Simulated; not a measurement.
**B₂Ge+ (quartet): trial inputs and their diagnosis**

2 inputs are run for B₂Ge+ (quartet) as typed; the log has to tell whether the result can be used and what must change.

Computed with an electronic-structure code, Gaussian basis. Level: the settings change from run to run.

23 further runs of the same task are left out: 6 that didn't finish, 17 set aside as unsound or not needed. Runs told in other sessions of the task aren't counted.

### 1 The system

The geometry is a PBE0/def2-TZVP stationary point (not a proven minimum) of the parent state, kept for this charge and spin. No spin-orbit coupling is included. The filled d shell of Ge may be among the frozen orbitals whatever the setting's name suggests.

3 atoms, charge 1, spin multiplicity 4.

Atoms are counted from 1 here; the program's logs count them from 0.

Bond lengths: B1–B2 1.542 Å, B2–Ge3 1.941 Å. Angles: B1–B2–Ge3 180.0°.

### 2 Attempt 1

File in.yaml:

```yaml
crystal:
  periodic: [false, false, false]
  atoms:
    - {symbol: B, position_ang: [0.000000, 0.000000, -1.674700]}
    - {symbol: B, position_ang: [0.000000, 0.000000, -0.133200]}
    - {symbol: Ge, position_ang: [0.000000, 0.000000, 1.807900]}
basis:
  gaussian: {orbitals: cc-pVDZ}
total_charge: 1
magnetization: {spin_polarized: true, initial_magnetization: 3}
correlation: {method: ccsd, electrons: valence}
multiplicity: 3
```

Run with:

```
$ dft run in.yaml --threads 1 --pin off --events-out ev --progress --plain --max-ram 2393MiB
```

The log of the run:

```text
Error: YAML parse error: error: line 12 column 1: unknown field `multiplicity`, expected one of crystal, accuracy, basis, kpoints, hamiltonian, magnetization, projection, total_charge, correlation, batch, efield, external_charges, scf, relax, neb, saddle, md, ramp, phonons, dielectric, real_time, elastic, magnetic_configurations, gw, evaluate, workflow, output, checkpoint, execution
  --> <input>:12:1
   |
10 | magnetization: {spin_polarized: true, initial_magnetization: 3}
11 | correlation: {method: ccsd, electrons: valence}
12 | multiplicity: 3
   | ^ unknown field `multiplicity`, expected one of crystal, accuracy, basis, kpoints, hamiltonian, magnetization, projection, total_charge, correlation, batch, efield, external_charges, scf, relax, neb, saddle, md, ramp, phonons, dielectric, real_time, elastic, magnetic_configurations, gw, evaluate, workflow, output, checkpoint, execution
```

It took 0.03 s on 1 thread of Arm Neoverse V2, shared host.

**Diagnosis.** The run was refused. The input holds a key that the program doesn't read here. To mend it, remove it or spell it as the reference does.

### 3 Attempt 2

File in.yaml:

```yaml
crystal:
  periodic: [false, false, false]
  atoms:
    - {symbol: B, position_ang: [0.000000, 0.000000, -1.674700]}
    - {symbol: B, position_ang: [0.000000, 0.000000, -0.133200]}
    - {symbol: Ge, position_ang: [0.000000, 0.000000, 1.807900]}
basis:
  gaussian: {orbitals: cc-pVDZ, fitting: {mean_field: def2-universal-jkfit}}
total_charge: 1
correlation: {method: sc_nevpt2, electrons: outside_noble_gas, active_space: {window: {electrons: 5, orbitals: 5}}}
scf: {omitted_lower_state_checks: [cluster_reference]}
magnetization: {spin_polarized: true, initial_magnetization: 3}
```

Launched as before.

The log of the run:

```text
Error: invalid value for `correlation.active_space`: it starts from restricted Hartree–Fock orbitals; set hamiltonian.xc: hf without magnetization.spin_polarized
```

Run time: 0.03 s. Hardware: 1 thread of Arm Neoverse V2, shared host.

What is wrong: The run was refused. An active space is asked on unrestricted orbitals. Cure: drop spin_polarized: true.

### 4 How the runs ended

| attempt | level | ended | cause | time |
| --- | --- | --- | --- | --- |
| 1 | CCSD on UHF/cc-pVDZ | refused | the input holds a key that the program doesn't read here | 0.03 s |
| 2 | NEVPT2(5,5)/cc-pVDZ | refused | an active space is asked on unrestricted orbitals | 0.03 s |

2 refused.
